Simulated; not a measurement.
A first try at energies of removing a hydrogen of CH3AlCl2S, SMILES C[S][Al]([Cl])[Cl], using the program through its Python package.

Script `bde_ch3alcl2s.py`:
```python
'''X-H bond energies of CH3AlCl2S without relaxation.'''

import dft as az


def single_point(molecule, charge=0, unpaired=0):
    calc = molecule.calculation().basis(gaussian='def2-SVPD').functional('r2scan')
    if charge:
        calc = calc.charge(charge)
    if unpaired:
        calc = calc.spin('collinear', total=unpaired)
    return calc.run(threads=1, pin='off').report()['free_energy_ev']

def without(molecule, index):
    rest = az.Crystal.molecule()
    for i, site in enumerate(molecule.cartesian_sites):
        if i != index:
            rest = rest.atom(site.symbol, site.position_ang)
    return rest


def main() -> None:
    geometry_ang = [
        ('C', [0.6369, -0.7591, 1.066]),
        ('S', [1.4097, -0.0691, -0.4324]),
        ('Al', [-0.5132, 0.8238, -1.3398]),
        ('Cl', [-1.7015, -0.4064, -2.6226]),
        ('Cl', [-1.086, 2.8738, -0.8165]),
        ('H', [1.3405, -1.2068, 1.69]),
        ('H', [0.1602, 0.1188, 1.6371]),
        ('H', [-0.1545, -1.4322, 0.7623]),
    ]
    mol = az.Crystal.molecule()
    for symbol, xyz in geometry_ang:
        mol = mol.atom(symbol, xyz)

    whole = single_point(mol, 0)
    hydrogen = single_point(az.Crystal.molecule().atom('H', (0, 0, 0)), 0, 1)
    print(f'E(molecule) = {whole:.5f} eV, E(H) = {hydrogen:.5f} eV')
    for index in [7]:
        radical = single_point(without(mol, index), 0, 1)
        print(f'H{index}: homolysis {(radical + hydrogen - whole):.3f} eV')


if __name__ == '__main__':
    main()
```

`python bde_ch3alcl2s.py` gives:
```text
Traceback (most recent call last):
  File "bde_ch3alcl2s.py", line 46, in <module>
    main()
    ~~~~^^
  File "bde_ch3alcl2s.py", line 37, in main
    whole = single_point(mol, 0)
  File "bde_ch3alcl2s.py", line 12, in single_point
    return calc.run(threads=1, pin='off').report()['free_energy_ev']
           ~~~~~~~~~~~~~~~~~~~~~~~~~~~~~~~~~~~~~^^
TypeError: 'dict' object is not callable
```

Why does it end like this?

The fault: report is a dict, not a method. The correction:

```diff
--- before
+++ after
@@ -11,3 +11,3 @@
         calc = calc.spin('collinear', total=unpaired)
-    return calc.run(threads=1, pin='off').report()['free_energy_ev']
+    return calc.run(threads=1, pin='off').report['free_energy_ev']
```

The mended script runs so:

```console
$ python bde_ch3alcl2s.py
E(molecule) = -43550.95043 eV, E(H) = -13.58417 eV
H7: homolysis 4.474 eV
```

What to keep in mind:
- Total energies depend on the basis set; only differences at equal settings carry meaning.
- The geometry is a force-field or estimated start, not a minimum of this method, and the basis set is short of its limit. All parts are taken at fixed geometry, without zero-point energy.
- Timing: 40 s on 1 thread of Arm Neoverse V1, with other jobs on the host, peak memory 0.36 GiB.
